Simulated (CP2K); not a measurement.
# BSiN2H5 (SMILES N[SiH]1BN1): GFN2-xTB

What is the vertical ionisation energy of BSiN2H5 at GFN2-xTB? 

The results are computed with CP2K 2026.2.

2 further runs of the same task are left out: 2 set aside as unsound or not needed.

### Step 1. The system as given

BSiN2H5 has 9 atoms, charge 0, and is taken as a singlet. As SMILES, `N[SiH]1BN1`. Geometry: relaxed at PBE0-D4/def2-TZVP. This is one conformer, not always the lowest.

Bond lengths: N1–Si2 1.702 Å, Si2–B3 1.914 Å, Si2–N4 1.755 Å, B3–N4 1.389 Å, N1–H5 1.006 Å, N1–H6 1.005 Å, Si2–H7 1.482 Å, B3–H8 1.190 Å, N4–H9 1.011 Å. Some angles: N1–Si2–B3 127.2°, N1–Si2–N4 121.8°, B3–Si2–N4 44.2°, Si2–B3–N4 61.8°, Si2–N4–B3 74.0°, N1–Si2–H7 105.5°, B3–Si2–H7 127.1°, N4–Si2–H7 113.4°, Si2–N1–H5 122.6°, Si2–N1–H6 123.2°.

### Step 2. A single-point energy at GFN2-xTB

mol.inp

```
&global
  project_name mol
  run_type ENERGY
  print_level MEDIUM
&end global

&force_eval
  method QUICKSTEP
  &dft
    # Quickstep
    &qs
      method XTB
      eps_default 1.0E-10
      &xtb
        gfn_type TBLITE
        &tblite
          method GFN2
        &end tblite
        check_atomic_charges F
      &end xtb
    &end qs
    &poisson
      periodic NONE
      poisson_solver ANALYTIC
    &end poisson
    &scf
      scf_guess ATOMIC
      eps_scf 1.0E-06
      max_scf 150
      added_mos 8
      &diagonalization
        algorithm STANDARD
      &end diagonalization
      &mixing
        method DIRECT_P_MIXING
        alpha 0.4
      &end mixing
      &smear ON
        method FERMI_DIRAC
        electronic_temperature [K] 300
      &end smear
    &end scf
    &print
      &moments
        periodic F
        reference COM
        max_moment 1
      &end moments
      &mo ON
        energies T
        occupation_numbers T
        ndigits 6
        &each
          qs_scf 0
        &end each
        add_last NUMERIC
      &end mo
      &hirshfeld OFF
      &end hirshfeld
    &end print
  &end dft
  &subsys
    # box in angstrom
    &cell
      abc 13 15.2 12.9
      periodic NONE
    &end cell
    &coord
      UNIT bohr
      N     -1.2052673     3.0010741     0.4123382
      Si     0.4892501     0.3316469     1.0024997
      B     -0.4420069    -3.0723167     0.2082478
      N      1.2292668    -1.8360579    -1.3953738
      H     -0.4181964     4.7305514     0.4023227
      H     -2.9513743     2.9806650    -0.3350484
      H      2.7234733     1.1733310     2.4664705
      H     -1.4008540    -5.1067959     0.2161847
      H      2.1429494    -2.2895922    -3.0101447
    &end coord
    &topology
      &center_coordinates
      &end center_coordinates
    &end topology
  &end subsys
&end force_eval
```

Launch:

```
OMP_NUM_THREADS=1 cp2k.psmp -i mol.inp -o mol.out
```

Log:

```text
CP2K| version string:                                       CP2K version 2026.2
[...]
 GLOBAL| Method name                                                        CP2K
[...]
 GLOBAL| Run type                                                         ENERGY
[...]
                             - Atoms:                                          9
[...]
                             - Spherical basis functions:                     26
[...]
 Number of electrons:                                                         22
[...]
  *** SCF run converged in    16 steps ***
[...]
  Fermi energy:                                                -0.22029329348793
[...]
 TB_DIPOLE| Moment [Debye]         -0.56337912       0.82037716       0.50522428
 TB_DIPOLE| Derivative [a.u.]       0.00000000       0.00000000       0.00000000
[...]
 ENERGY| Total FORCE_EVAL ( QS ) energy [hartree]            -11.345022146791058
[...]
```

Run time: 0.22 s. Hardware: 1 thread of Arm Neoverse V2, shared host.

### Step 3. The doublet cation at the same level

gas.inp

```
&FORCE_EVAL
   METHOD Quickstep
   &DFT
      CHARGE 1
      MULTIPLICITY 2
      LSD T
      &QS
         METHOD XTB
         EPS_DEFAULT 1.0E-10
         &XTB
            GFN_TYPE TBLITE
            &TBLITE
               METHOD GFN2
            &END TBLITE
            CHECK_ATOMIC_CHARGES F
         &END XTB
      &END QS
      &POISSON
         PERIODIC NONE
         POISSON_SOLVER ANALYTIC
      &END POISSON
      &SCF
         SCF_GUESS ATOMIC
         EPS_SCF 1.0E-06
         MAX_SCF 150
         ADDED_MOS 8
         &DIAGONALIZATION
            ALGORITHM STANDARD
         &END DIAGONALIZATION
         &MIXING
            METHOD DIRECT_P_MIXING
            ALPHA 0.4
         &END MIXING
         &SMEAR ON
            METHOD FERMI_DIRAC
            ELECTRONIC_TEMPERATURE [K] 300
            FIXED_MAGNETIC_MOMENT 1.0
         &END SMEAR
      &END SCF
      &PRINT
         &MOMENTS
            PERIODIC F
            REFERENCE COM
            MAX_MOMENT 1
         &END MOMENTS
         &MO ON
            ENERGIES T
            OCCUPATION_NUMBERS T
            NDIGITS 6
            &EACH
               QS_SCF 0
            &END EACH
            ADD_LAST NUMERIC
         &END MO
         &HIRSHFELD OFF
         &END HIRSHFELD
      &END PRINT
   &END DFT
   &SUBSYS
      &CELL
         ABC [angstrom] 13 15.2 12.9
         PERIODIC NONE
      &END CELL
      &COORD
         UNIT bohr
         N     -1.2052673     3.0010741     0.4123382
         Si     0.4892501     0.3316469     1.0024997
         B     -0.4420069    -3.0723167     0.2082478
         N      1.2292668    -1.8360579    -1.3953738
         H     -0.4181964     4.7305514     0.4023227
         H     -2.9513743     2.9806650    -0.3350484
         H      2.7234733     1.1733310     2.4664705
         H     -1.4008540    -5.1067959     0.2161847
         H      2.1429494    -2.2895922    -3.0101447
      &END COORD
      &TOPOLOGY
         &CENTER_COORDINATES
         &END CENTER_COORDINATES
      &END TOPOLOGY
   &END SUBSYS
&END FORCE_EVAL

&GLOBAL
   PROJECT_NAME gas
   RUN_TYPE ENERGY
   PRINT_LEVEL MEDIUM
&END GLOBAL
```

Launch:

```
OMP_NUM_THREADS=1 cp2k.psmp -i gas.inp -o gas.out
```

Log:

```text
CP2K| version string:                                       CP2K version 2026.2
[...]
 GLOBAL| Method name                                                        CP2K
[...]
 GLOBAL| Run type                                                         ENERGY
[...]
                             - Atoms:                                          9
[...]
                             - Spherical basis functions:                     26
[...]
 Number of electrons:                                                         11
[...]
  *** SCF run converged in    22 steps ***
[...]
  Fermi energy:                                                -0.52831549921197
[...]
 TB_DIPOLE| Moment [Debye]         -0.26182757       0.07639721       0.07707951
 TB_DIPOLE| Derivative [a.u.]       0.00000000       0.00000000       0.00000000
[...]
 ENERGY| Total FORCE_EVAL ( QS ) energy [hartree]            -10.906656943743636
[...]
```

It took 0.26 s on 1 thread of Arm Neoverse V2, shared host.

### Step 4. What came out

Level: GFN2-xTB.

| quantity | value |
| --- | --- |
| singlet BSiN2H5: total energy | -11.34502 Eh |
| singlet BSiN2H5: dipole moment (from atomic charges alone) | 1.12 D |
| singlet BSiN2H5: HOMO energy | -8.76 eV |
| singlet BSiN2H5: LUMO energy | -5.10 eV |
| singlet BSiN2H5: HOMO–LUMO gap | 3.67 eV |
| singlet BSiN2H5: dispersion energy | -11.35 kJ/mol |
| doublet cation: total energy | -10.90666 Eh |
| doublet cation: HOMO energy (highest over α and β) | -15.39 eV |
| doublet cation: LUMO energy (lowest over α and β) | -15.11 eV |
| doublet cation: dispersion energy | -8.92 kJ/mol |
| vertical ionisation energy (to the doublet cation) | 11.929 eV |

In words: The vertical ionisation energy comes to 11.93 eV (275 kcal/mol). xTB total energies overstate such differences by several eV unless an empirical shift is taken off; none is applied here. The dipole (singlet BSiN2H5) comes from point charges on the atoms alone, without atomic dipoles, so it is partial.
